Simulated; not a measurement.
# LuBi2ClO4 (element-swapped structure): how the settings move a relaxation, part 2 of 3

Question: which choices in the input matter for LuBi2ClO4 (element-swapped structure)?

Reference level DFT PBE, plane waves, PAW, scalar-relativistic, no spin polarisation.

**5. Variant: mp_grid.grid [2, 2, 1], preconditioner local_kerker**

Contents of input.yaml:

```yaml
crystal:
  lattice:
    - [3.856981, 0.0, 0.0]
    - [0.0, 3.856981, 0.0]
    - [0.0, 0.0, 9.158421]
  atoms:
    - { symbol: Lu, position: [0.0, 0.0, 0.0] }
    - { symbol: Bi, position: [0.5, 0.5, 0.7293] }
    - { symbol: Bi, position: [0.5, 0.5, 0.2707] }
    - { symbol: O, position: [0.5, 0.0, 0.854] }
    - { symbol: O, position: [0.0, 0.5, 0.854] }
    - { symbol: O, position: [0.5, 0.0, 0.146] }
    - { symbol: O, position: [0.0, 0.5, 0.146] }
    - { symbol: Cl, position: [0.0, 0.0, 0.5] }
  symmetry: { tolerance: 0.0003 }
kpoints:
  mp_grid: { grid: [2, 2, 1], shift: [0, 0, 0] }
magnetization:
  spin_polarized: false
scf:
  occupations: { method: fermi_dirac }
  mixing: { preconditioner: local_kerker }
hamiltonian:
  pseudopotentials: { kind: paw }
  xc: pbe
basis:
  ecutwfc: 420
output:
  forces: true
  stress: true
  eigenvalues: true
relax:
  max_steps: 40
  cell: {}
```

Run with:

```sh
dft run input.yaml --threads 1 --pin off --max-ram 2560MiB --backend cpu --events-out ev --progress --plain --runs-dir out
```

Output:

```text
Warning: RAYON_NUM_THREADS=1 ignored (pool sized by the plan → 1); use --threads N
The last accepted step is kept in <dir> (removed where the run ends without a failure and the disk answers)
Engine: dft, aarch64-unknown-linux-gnu
Pseudopotentials: kind: paw
Pseudopotential: Lu, paw, valence charge 25, recommended cutoff 420 eV (normal), Lu.paw
Pseudopotential: Bi, paw, valence charge 15, recommended cutoff 420 eV (normal), Bi.paw
Pseudopotential: O, paw, valence charge 6, recommended cutoff 420 eV (normal), O.paw
Pseudopotential: Cl, paw, valence charge 7, recommended cutoff 420 eV (normal), Cl.paw
Functional definition: PBE
  parameter kappa = 0.804
  parameter beta = 0.06672455060314922
  exchange = pbe_x(kappa = kappa, mu = beta*pi^2/3)
  correlation = pbe_c(beta = beta)
Crystal: 8 atoms, lattice volume = 136.243 Å³
Basis set: ecut = 420 eV, 2679 PW (Γ), exchange–correlation on 54×54×128 points (8 copies of the dense FFT grid, shifted against one another)
Bands: 52, of which v1, the nominal top of the filled ones, is band 43 counted from 1 (42 counted from 0)
Symmetry: 16 space group operations
Space group: P4/mmm (ITA 123), of the structure as read, at distance tolerance 1.5e-3 Å
k-points: 3 of 4
Non-local potential: Lu, projectors of the file, l = 0: 3, l = 1: 2, l = 2: 2, l = 3: 3
Non-local potential: Bi, projectors of the file, l = 0: 2, l = 1: 2, l = 2: 2, l = 3: 2
Non-local potential: O, projectors of the file, l = 0: 2, l = 1: 2, l = 2: 1
Non-local potential: Cl, projectors of the file, l = 0: 2, l = 1: 2, l = 2: 2
PAW form: soft (Blöchl's): semilocal exchange-correlation on the pseudo side does not see the compensation charge
PAW one-centre angular grid: Lu, 590 points (default); XC on 64 Gauss nodes
PAW one-centre angular grid: Bi, 590 points (default); XC on 64 Gauss nodes
PAW one-centre angular grid: O, 110 points (default); XC on 64 Gauss nodes
PAW one-centre angular grid: Cl, 110 points (default); XC on 64 Gauss nodes
Initial density: superposition of atomic densities (neutral atoms: chi_scale 0, normalization atom), corrected by the library's trained network
Initial wavefunctions: pseudopotential atomic-orbital guess
Functional: x = pbe(κ = 0.804, μ = 0.2195149727645171), c = pbe(β = 0.06672455060314922)
SCF iter   1: F=—  HF=-42880.471356 eV  |F-HF|=—  |Δ(HF+E_count)|=         —  Δρ=3.73e-3  dr2=2.52e-2  ethr=1.77e-3  ⟨swp⟩=8.0  Hψ=675  notcnv=0
SCF iter   2: F=—  HF=-42880.465090 eV  |F-HF|=—  |Δ(HF+E_count)|=   6.27e-3  Δρ=1.74e-3  dr2=5.33e-3  ethr=2.93e-5  ⟨swp⟩=2.7  Hψ=367  notcnv=0  defer=1
SCF iter   3: F=—  HF=-42880.464633 eV  |F-HF|=—  |Δ(HF+E_count)|=   4.58e-4  Δρ=8.64e-4  dr2=2.00e-3  ethr=6.20e-6  ⟨swp⟩=2.3  Hψ=240  notcnv=0  defer=1
SCF iter   4: F=—  HF=-42880.464523 eV  |F-HF|=—  |Δ(HF+E_count)|=   1.09e-4  Δρ=3.70e-4  dr2=1.27e-4  ethr=2.33e-6  ⟨swp⟩=2.7  Hψ=281  notcnv=0  defer=1
SCF iter   5: F=—  HF=-42880.464361 eV  |F-HF|=—  |Δ(HF+E_count)|=   1.63e-4  Δρ=1.60e-4  dr2=3.96e-5  ethr=1.47e-7  ⟨swp⟩=3.0  Hψ=391  notcnv=0  defer=1
SCF iter   6: F=—  HF=-42880.464397 eV  |F-HF|=—  |Δ(HF+E_count)|=   3.64e-5  Δρ=6.83e-5  dr2=7.64e-6  ethr=4.61e-8  ⟨swp⟩=3.0  Hψ=297  notcnv=0  defer=1
SCF iter   7: F=—  HF=-42880.464395 eV  |F-HF|=—  |Δ(HF+E_count)|=   1.74e-6  Δρ=1.17e-5  dr2=1.83e-7  ethr=8.88e-9  ⟨swp⟩=2.3  Hψ=281  notcnv=0  defer=1
SCF iter   8: F=-42880.464395 eV  HF=-42880.464395 eV  |F-HF|=6.52e-9  |Δ(HF+E_count)|=   1.47e-7  Δρ=2.70e-6  dr2=1.11e-8  ethr=1.16e-10  ⟨swp⟩=13.7  Hψ=1031  notcnv=0
SCF 1 converged in 8 iterations: F = -42880.464395 eV  dr2 = 1.11e-8
relax step   1: F+E_penalty+E_count = -42880.46439531 eV  Δ(F+E_penalty+E_count) = +0.000e0 eV  max|allowed force component| = 4.467e-1 eV/Å  Δτ_max = 0.0000 Å  P = +1.801 GPa  Ω = 136.243 Å³  (8 SCF iters, dr2 threshold 1.00e-7 eV, accepted)
Crystal: 8 atoms, lattice volume = 140.688 Å³
Basis set: ecut = 420 eV, 2751 PW (Γ), exchange–correlation on 54×54×128 points (8 copies of the dense FFT grid, shifted against one another)
Initial density: handed on by an earlier stage of this run
Initial wavefunctions: those handed on with the density
iter 1 solved again at ethr=6.48e-5 eV; its pass at ethr=3.10e-3 eV (dr2=5.57e-2 eV) is discarded
SCF iter   1: F=—  HF=-42880.503395 eV  |F-HF|=—  |Δ(HF+E_count)|=         —  Δρ=4.50e-3  dr2=5.65e-2  ethr=6.48e-5  ⟨swp⟩=2.0  Hψ=909  notcnv=0
SCF iter   2: F=—  HF=-42880.492021 eV  |F-HF|=—  |Δ(HF+E_count)|=   1.14e-2  Δρ=2.62e-3  dr2=1.84e-2  ethr=6.48e-5  ⟨swp⟩=1.7  Hψ=184  notcnv=0
SCF iter   3: F=—  HF=-42880.488419 eV  |F-HF|=—  |Δ(HF+E_count)|=   3.60e-3  Δρ=1.14e-3  dr2=1.85e-3  ethr=2.14e-5  ⟨swp⟩=2.3  Hψ=296  notcnv=0  defer=2
SCF iter   4: F=—  HF=-42880.486846 eV  |F-HF|=—  |Δ(HF+E_count)|=   1.57e-3  Δρ=5.94e-4  dr2=3.36e-4  ethr=2.15e-6  ⟨swp⟩=3.0  Hψ=390  notcnv=0  defer=2
SCF iter   5: F=—  HF=-42880.486931 eV  |F-HF|=—  |Δ(HF+E_count)|=   8.43e-5  Δρ=2.30e-4  dr2=6.98e-5  ethr=3.90e-7  ⟨swp⟩=3.0  Hψ=332  notcnv=0  defer=2
SCF iter   6: F=—  HF=-42880.486922 eV  |F-HF|=—  |Δ(HF+E_count)|=   8.91e-6  Δρ=9.30e-5  dr2=1.29e-5  ethr=8.12e-8  ⟨swp⟩=2.7  Hψ=285  notcnv=0  defer=2
SCF iter   7: F=—  HF=-42880.486915 eV  |F-HF|=—  |Δ(HF+E_count)|=   7.06e-6  Δρ=2.08e-5  dr2=9.38e-7  ethr=1.50e-8  ⟨swp⟩=3.0  Hψ=344  notcnv=0  defer=2
SCF iter   8: F=-42880.486914 eV  HF=-42880.486914 eV  |F-HF|=1.61e-8  |Δ(HF+E_count)|=   1.50e-7  Δρ=6.50e-6  dr2=7.26e-8  ethr=9.30e-10  ⟨swp⟩=13.3  Hψ=944  notcnv=0
SCF 2 converged in 8 iterations: F = -42880.486914 eV  dr2 = 7.26e-8
relax step   2: F+E_penalty+E_count = -42880.48691447 eV  Δ(F+E_penalty+E_count) = -2.252e-2 eV  max|allowed force component| = 2.920e-1 eV/Å  Δτ_max = 0.0361 Å  P = -0.466 GPa  Ω = 140.688 Å³  energy of the carried Pulay correction = -1.089e-2 eV  (8 SCF iters, dr2 threshold 8.00e-7 eV, accepted)
Crystal: 8 atoms, lattice volume = 139.420 Å³
Basis set: ecut = 420 eV, 2719 PW (Γ), exchange–correlation on 54×54×128 points (8 copies of the dense FFT grid, shifted against one another)
iter 1 solved again at ethr=6.38e-6 eV; its pass at ethr=3.10e-3 eV (dr2=5.49e-3 eV) is discarded
SCF iter   1: F=—  HF=-42880.504355 eV  |F-HF|=—  |Δ(HF+E_count)|=         —  Δρ=1.47e-3  dr2=5.39e-3  ethr=6.38e-6  ⟨swp⟩=2.3  Hψ=713  notcnv=0
SCF iter   2: F=—  HF=-42880.503244 eV  |F-HF|=—  |Δ(HF+E_count)|=   1.11e-3  Δρ=8.43e-4  dr2=1.55e-3  ethr=6.27e-6  ⟨swp⟩=3.0  Hψ=286  notcnv=0
SCF iter   3: F=—  HF=-42880.502913 eV  |F-HF|=—  |Δ(HF+E_count)|=   3.31e-4  Δρ=3.86e-4  dr2=2.15e-4  ethr=1.80e-6  ⟨swp⟩=2.0  Hψ=266  notcnv=0
SCF iter   4: F=—  HF=-42880.502818 eV  |F-HF|=—  |Δ(HF+E_count)|=   9.49e-5  Δρ=1.52e-4  dr2=2.52e-5  ethr=2.50e-7  ⟨swp⟩=3.0  Hψ=363  notcnv=0
SCF iter   5: F=—  HF=-42880.502817 eV  |F-HF|=—  |Δ(HF+E_count)|=   1.69e-6  Δρ=6.36e-5  dr2=4.96e-6  ethr=2.93e-8  ⟨swp⟩=2.7  Hψ=307  notcnv=0
SCF iter   6: F=-42880.502816 eV  HF=-42880.502816 eV  |F-HF|=3.12e-7  |Δ(HF+E_count)|=   3.46e-7  Δρ=2.08e-5  dr2=3.52e-7  ethr=9.30e-10  ⟨swp⟩=8.7  Hψ=1158  notcnv=0
SCF 3 converged in 6 iterations: F = -42880.502816 eV  dr2 = 3.52e-7
relax step   3: F+E_penalty+E_count = -42880.50281590 eV  Δ(F+E_penalty+E_count) = -1.590e-2 eV  max|allowed force component| = 1.021e-2 eV/Å  Δτ_max = 0.0132 Å  P = -0.030 GPa  Ω = 139.420 Å³  energy of the carried Pulay correction = -7.817e-3 eV  (6 SCF iters, dr2 threshold 8.00e-7 eV, accepted)
Crystal: 8 atoms, lattice volume = 139.392 Å³
Basis set: ecut = 420 eV, 2727 PW (Γ), exchange–correlation on 54×54×128 points (8 copies of the dense FFT grid, shifted against one another)
iter 1 solved again at ethr=1.73e-8 eV; its pass at ethr=3.10e-3 eV (dr2=1.49e-5 eV) is discarded
SCF iter   1: F=—  HF=-42880.502835 eV  |F-HF|=—  |Δ(HF+E_count)|=         —  Δρ=9.86e-5  dr2=1.02e-5  ethr=1.73e-8  ⟨swp⟩=3.7  Hψ=790  notcnv=0
SCF iter   2: F=—  HF=-42880.502936 eV  |F-HF|=—  |Δ(HF+E_count)|=   1.01e-4  Δρ=5.52e-5  dr2=3.31e-6  ethr=1.19e-8  ⟨swp⟩=2.3  Hψ=286  notcnv=0
SCF iter   3: F=—  HF=-42880.502921 eV  |F-HF|=—  |Δ(HF+E_count)|=   1.48e-5  Δρ=2.01e-5  dr2=6.12e-7  ethr=3.85e-9  ⟨swp⟩=3.0  Hψ=305  notcnv=0
SCF iter   4: F=—  HF=-42880.502921 eV  |F-HF|=—  |Δ(HF+E_count)|=   6.69e-7  Δρ=7.28e-6  dr2=8.28e-8  ethr=7.12e-10  ⟨swp⟩=3.0  Hψ=391  notcnv=0
SCF iter   5: F=-42880.502921 eV  HF=-42880.502921 eV  |F-HF|=3.94e-9  |Δ(HF+E_count)|=   2.02e-9  Δρ=1.89e-6  dr2=5.80e-9  ethr=8.21e-12  ⟨swp⟩=7.0  Hψ=1081  notcnv=0
SCF 4 converged in 5 iterations: F = -42880.502921 eV  dr2 = 5.80e-9
relax step   4: F+E_penalty+E_count = -42880.50292050 eV  Δ(F+E_penalty+E_count) = -1.046e-4 eV  max|allowed force component| = 2.163e-3 eV/Å  Δτ_max = 0.0010 Å  P = +0.001 GPa  Ω = 139.392 Å³  energy of the carried Pulay correction = -7.748e-3 eV  (5 SCF iters, dr2 threshold 7.06e-9 eV, accepted)
Initial wavefunctions: pseudopotential atomic-orbital guess (no wavefunctions were taken with the density)
iter 1 solved again at ethr=6.34e-8 eV; its pass at ethr=3.10e-3 eV (dr2=5.46e-5 eV) is discarded
SCF iter   1: F=—  HF=-42880.509510 eV  |F-HF|=—  |Δ(HF+E_count)|=         —  Δρ=1.94e-4  dr2=4.76e-6  ethr=6.34e-8  ⟨swp⟩=6.0  Hψ=1400  notcnv=0
SCF iter   2: F=—  HF=-42880.509979 eV  |F-HF|=—  |Δ(HF+E_count)|=   4.69e-4  Δρ=9.59e-5  dr2=1.36e-6  ethr=5.53e-9  ⟨swp⟩=2.0  Hψ=257  notcnv=0
SCF iter   3: F=—  HF=-42880.510081 eV  |F-HF|=—  |Δ(HF+E_count)|=   1.03e-4  Δρ=4.18e-5  dr2=2.04e-7  ethr=1.58e-9  ⟨swp⟩=2.0  Hψ=264  notcnv=0
SCF iter   4: F=—  HF=-42880.510103 eV  |F-HF|=—  |Δ(HF+E_count)|=   2.16e-5  Δρ=6.01e-6  dr2=2.75e-8  ethr=2.37e-10  ⟨swp⟩=3.0  Hψ=344  notcnv=0
SCF iter   5: F=—  HF=-42880.510103 eV  |F-HF|=—  |Δ(HF+E_count)|=   9.09e-8  Δρ=1.83e-6  dr2=1.07e-9  ethr=3.19e-11  ⟨swp⟩=3.3  Hψ=374  notcnv=0
SCF iter   6: F=—  HF=-42880.510103 eV  |F-HF|=—  |Δ(HF+E_count)|=   3.63e-8  Δρ=2.82e-7  dr2=6.92e-11  ethr=1.00e-12  ⟨swp⟩=7.3  Hψ=1137  notcnv=0
SCF iter   7: F=-42880.510103 eV  HF=-42880.510103 eV  |F-HF|=4.37e-11  |Δ(HF+E_count)|=  2.62e-10  Δρ=9.46e-8  dr2=1.36e-11  ethr=1.00e-12  ⟨swp⟩=5.7  Hψ=678  notcnv=0
SCF 5 converged in 7 iterations: F = -42880.510103 eV  dr2 = 1.36e-11
relax step   5: F+E_penalty+E_count = -42880.51010283 eV  Δ(F+E_penalty+E_count) = -7.182e-3 eV  max|allowed force component| = 2.928e-3 eV/Å  Δτ_max = 0.0000 Å  P = +0.088 GPa  Ω = 139.392 Å³  stress off target by 1.10e-1 GPa  SCF on the basis re-selected at this cell (its energy is not comparable with the rows above)  (7 SCF iters)
basis re-selected at this cell: Δ(F+E_penalty+E_count) = -7.182e-3 eV, ΔP = +0.087 GPa vs the last step (what re-selecting the basis moved, of the pressure what is left beyond the Pulay correction that the steps carried, after the strain that the cell walked since its last selection, with what the two solves' SCF thresholds leave and, on support functions, any second-order correction that the steps lacked; it is no measure of the basis error at this ecutwfc). This SCF's stress stands 1.10e-1 GPa from its target on what of the cell is left free (relax.cell.stress_tol is 5.00e-2 GPa) and its largest allowed force component is 2.93e-3 eV/Å (relax.f_tol is 1.00e-2 eV/Å): not within both, so this SCF does not close the relaxation
Crystal: 8 atoms, lattice volume = 139.560 Å³
iter 1 solved again at ethr=9.44e-8 eV; its pass at ethr=3.10e-3 eV (dr2=8.11e-5 eV) is discarded
SCF iter   1: F=—  HF=-42880.509672 eV  |F-HF|=—  |Δ(HF+E_count)|=         —  Δρ=2.10e-4  dr2=7.85e-5  ethr=9.44e-8  ⟨swp⟩=3.0  Hψ=698  notcnv=0
SCF iter   2: F=—  HF=-42880.509756 eV  |F-HF|=—  |Δ(HF+E_count)|=   8.42e-5  Δρ=1.15e-4  dr2=1.84e-5  ethr=9.12e-8  ⟨swp⟩=2.3  Hψ=266  notcnv=0
SCF iter   3: F=—  HF=-42880.509736 eV  |F-HF|=—  |Δ(HF+E_count)|=   1.95e-5  Δρ=4.49e-5  dr2=2.86e-6  ethr=2.14e-8  ⟨swp⟩=2.0  Hψ=233  notcnv=0
SCF iter   4: F=—  HF=-42880.509736 eV  |F-HF|=—  |Δ(HF+E_count)|=   4.26e-7  Δρ=1.85e-5  dr2=2.89e-7  ethr=3.33e-9  ⟨swp⟩=3.0  Hψ=317  notcnv=0
SCF iter   5: F=—  HF=-42880.509736 eV  |F-HF|=—  |Δ(HF+E_count)|=   1.54e-7  Δρ=7.66e-6  dr2=8.56e-8  ethr=3.36e-10  ⟨swp⟩=3.0  Hψ=389  notcnv=0
SCF iter   6: F=-42880.509736 eV  HF=-42880.509736 eV  |F-HF|=2.19e-8  |Δ(HF+E_count)|=   1.71e-8  Δρ=3.02e-6  dr2=1.53e-8  ethr=3.51e-11  ⟨swp⟩=8.7  Hψ=870  notcnv=0
SCF 6 converged in 6 iterations: F = -42880.509736 eV  dr2 = 1.53e-8
relax step   6: F+E_penalty+E_count = -42880.50973562 eV  Δ(F+E_penalty+E_count) = +3.672e-4 eV  max|allowed force component| = 3.872e-3 eV/Å  Δτ_max = 0.0022 Å  P = +0.021 GPa  Ω = 139.560 Å³  energy of the carried Pulay correction = -4.211e-4 eV  (6 SCF iters, dr2 threshold 3.02e-8 eV, accepted)
iter 1 solved again at ethr=5.31e-8 eV; its pass at ethr=3.10e-3 eV (dr2=4.57e-5 eV) is discarded
SCF iter   1: F=—  HF=-42880.509628 eV  |F-HF|=—  |Δ(HF+E_count)|=         —  Δρ=3.70e-6  dr2=1.56e-8  ethr=5.31e-8  ⟨swp⟩=6.0  Hψ=1400  notcnv=0
SCF iter   2: F=—  HF=-42880.509736 eV  |F-HF|=—  |Δ(HF+E_count)|=   1.07e-4  Δρ=2.90e-6  dr2=8.16e-9  ethr=1.82e-11  ⟨swp⟩=4.7  Hψ=563  notcnv=0
SCF iter   3: F=—  HF=-42880.509736 eV  |F-HF|=—  |Δ(HF+E_count)|=   1.18e-9  Δρ=1.49e-6  dr2=2.68e-9  ethr=9.49e-12  ⟨swp⟩=3.0  Hψ=292  notcnv=0
SCF iter   4: F=—  HF=-42880.509736 eV  |F-HF|=—  |Δ(HF+E_count)|=  4.66e-10  Δρ=6.11e-7  dr2=3.06e-10  ethr=3.11e-12  ⟨swp⟩=2.3  Hψ=284  notcnv=0
SCF iter   5: F=-42880.509736 eV  HF=-42880.509736 eV  |F-HF|=1.16e-10  |Δ(HF+E_count)|=  5.82e-11  Δρ=3.30e-7  dr2=5.48e-11  ethr=1.00e-12  ⟨swp⟩=7.3  Hψ=972  notcnv=0
SCF 7 converged in 5 iterations: F = -42880.509736 eV  dr2 = 5.48e-11
relax step   7: F+E_penalty+E_count = -42880.50973564 eV  Δ(F+E_penalty+E_count) = -1.726e-8 eV  max|allowed force component| = 3.855e-3 eV/Å  Δτ_max = 0.0000 Å  P = +0.024 GPa  Ω = 139.560 Å³  stress off target by 3.82e-2 GPa  SCF on the basis re-selected at this cell (its energy is not comparable with the rows above)  (5 SCF iters)
basis re-selected at this cell: Δ(F+E_penalty+E_count) = -1.726e-8 eV, ΔP = +0.002 GPa vs the last step (what re-selecting the basis moved, of the pressure what is left beyond the Pulay correction that the steps carried, after the strain that the cell walked since its last selection, with what the two solves' SCF thresholds leave and, on support functions, any second-order correction that the steps lacked; it is no measure of the basis error at this ecutwfc). This SCF's stress stands 3.82e-2 GPa from its target on what of the cell is left free (relax.cell.stress_tol is 5.00e-2 GPa) and its largest allowed force component is 3.86e-3 eV/Å (relax.f_tol is 1.00e-2 eV/Å): within both
SCF converged after 5 iterations
Free energy (F): -42880.509736 eV
Harris-Foulkes:  -42880.509736 eV  (|F-HF|=1.16e-10)
Internal energy: -42880.508928 eV  (E = F + TS)
E sigma→0 (E₀):  -42880.509332 eV
Entropy (-TS):   -0.000808 eV (-0.101 meV/atom)
Fermi energy:    9.559658 eV
--- Per-component energies (eV) ---
  E_band       = -236.928778
  E_kinetic    = 1881.549324
  E_local      = -15207.381931  (includes V_loc(G=0)·N_el)
  E_nonlocal   = 1926.560396
  E_hartree    = 6284.948045
  E_xc         = -924.832228
  E_vxc        = -1047.438924  (∫ρ·V_xc dr)
  E_paw        = -29992.968964  (= ΣΔE_a)
  E_vpaw       = -360.122833  (= ΣTr[D̂ρ^β])
  E_aug_tail   = 0.009080  (compensation charges beyond the density's cutoff)
  E_ewald      = -6848.392650
  E_smearing   = -0.000808  (= −TS)
  E_closure    = 0.000000  (closes the sum)
  Σ components = -42880.509736   (vs F -42880.509736, Δ=0.00e0)
--- Forces (eV/Å), atoms counted from 1 ---
  atom   1  Lu    -0.00000000    -0.00000000     0.00000000
  atom   2  Bi     0.00000000     0.00000000    -0.00385538
  atom   3  Bi    -0.00000000    -0.00000000     0.00385538
  atom   4  O      0.00000000     0.00000000    -0.00229756
  atom   5  O     -0.00000000    -0.00000000    -0.00229756
  atom   6  O     -0.00000000    -0.00000000     0.00229756
  atom   7  O      0.00000000     0.00000000     0.00229756
  atom   8  Cl    -0.00000000     0.00000000     0.00000000
  max |Σ_I F_I| component: 2.78e-17 eV/Å
--- Stress (GPa, compression-positive) ---
        0.016496       0.000000      -0.000000
        0.000000       0.016496       0.000000
       -0.000000       0.000000       0.038160
  P = ⅓ Tr σ = 0.0237 GPa (0.237 kbar)
--- Band table (eV) ---
  k-point 0: bands = ["-45.1313", "-15.9552", "-15.8273", "-15.8273", "-13.3314", "-13.3272", "-13.1766", "-13.1675", "-13.1574", "-13.1574", "-13.1566", "-13.1566", "-13.0714", "-13.0712", "-9.3317", "-8.7441", "-7.1735", "-6.8402", "-4.7088", "0.4049", "0.6263", "4.5352", "4.5352", "4.7115", "4.7115", "6.1371", "6.1371", "6.1402", "6.1576", "6.1771", "6.2034", "6.2551", "6.3155", "6.3155", "7.1054", "7.5265", "7.5265", "7.5849", "7.5849", "8.0919", "8.0919", "8.1478", "8.5588", "10.2512", "12.3923", "14.2795", "14.4329", "14.4329", "14.9378", "14.9378", "15.0933", "16.2761"]
  k-point 1: bands = ["-45.1289", "-16.0322", "-15.8966", "-15.8187", "-13.2768", "-13.2540", "-13.2410", "-13.2372", "-13.1565", "-13.1541", "-13.1281", "-13.1219", "-13.0871", "-13.0865", "-8.1384", "-8.0209", "-7.9994", "-7.5213", "-4.5024", "-0.2751", "-0.0071", "4.7180", "5.1473", "5.1982", "5.2906", "5.4597", "6.0809", "6.0825", "6.1067", "6.1538", "6.2390", "6.2606", "6.2610", "6.3084", "6.3806", "6.3991", "6.6228", "7.3663", "7.4513", "7.6886", "7.7810", "8.4177", "8.4291", "12.0014", "13.6098", "14.0680", "14.1216", "14.1737", "14.9045", "15.3372", "15.6577", "17.1030"]
  k-point 2: bands = ["-45.1266", "-16.0220", "-16.0220", "-15.8368", "-13.2656", "-13.2656", "-13.2522", "-13.2522", "-13.1334", "-13.1242", "-13.1061", "-13.1025", "-13.0853", "-13.0852", "-7.7075", "-7.7075", "-7.5983", "-7.5983", "-4.3752", "-1.5741", "-1.3798", "4.6153", "5.1869", "5.1869", "5.5418", "5.6792", "6.0888", "6.0987", "6.2540", "6.2540", "6.2575", "6.2575", "6.2720", "6.2720", "6.2975", "6.8508", "6.8508", "6.8895", "7.2775", "7.9400", "7.9514", "8.0936", "8.8582", "12.7759", "12.7759", "13.0260", "13.5923", "13.5923", "14.8610", "15.0821", "16.1949", "17.0058"]
--- Relaxed structure (5 steps of the walk, 5 accepted, 2 SCFs on fresh bases) ---
  F+E_penalty+E_count = -42880.50973564 eV   max|allowed force component| = 3.855e-3 eV/Å   (the final SCF, on the basis selected at the relaxed cell)
  cell:  # Å, volume = 139.5603 Å³
    - [3.8944301643254646, -1.0150372742563873e-35, -2.2466158336874708e-33]
    - [-1.0150372742563873e-35, 3.8944301643254646, 1.804510709789133e-34]
    - [-4.306243956906708e-33, 4.284819857618615e-34, 9.201829786555546]
  atoms:
    - { symbol: Lu, position: [3.505562685287586e-34, 3.5475295946678054e-36, 6.955006505326998e-20] }
    - { symbol: Bi, position: [0.5, 0.5, 0.7318215199758318] }
    - { symbol: Bi, position: [0.5, 0.5, 0.26817848002416805] }
    - { symbol: O, position: [0.5, 2.607617114431078e-35, 0.851627542280021] }
    - { symbol: O, position: [-9.255059747436052e-34, 0.5, 0.851627542280021] }
    - { symbol: O, position: [0.5, 3.2317872699190216e-35, 0.14837245771997895] }
    - { symbol: O, position: [-5.322787767862007e-34, 0.5, 0.14837245771997895] }
    - { symbol: Cl, position: [9.955727319441318e-34, 2.4125639408410963e-35, 0.5] }
```

Wall time 16 s (1 thread of Arm Neoverse V1, shared host); peak memory 0.38 GiB.

Changing the k-point mesh and mixing moves the energy by +35.2 meV/atom, and the gap on the mesh goes from 1.53 to 1.39 eV and the final volume goes from 135.89 to 139.56 Å³. Sampling errors of the energy have no fixed sign. Of the settings changed, the mesh is the one that moves energies this far. A gap read on a mesh depends on which points the mesh holds, and a coarse mesh shifts the density too. These settings are too coarse to quote as the system's properties.

(Part 2 of 3 ends here.)
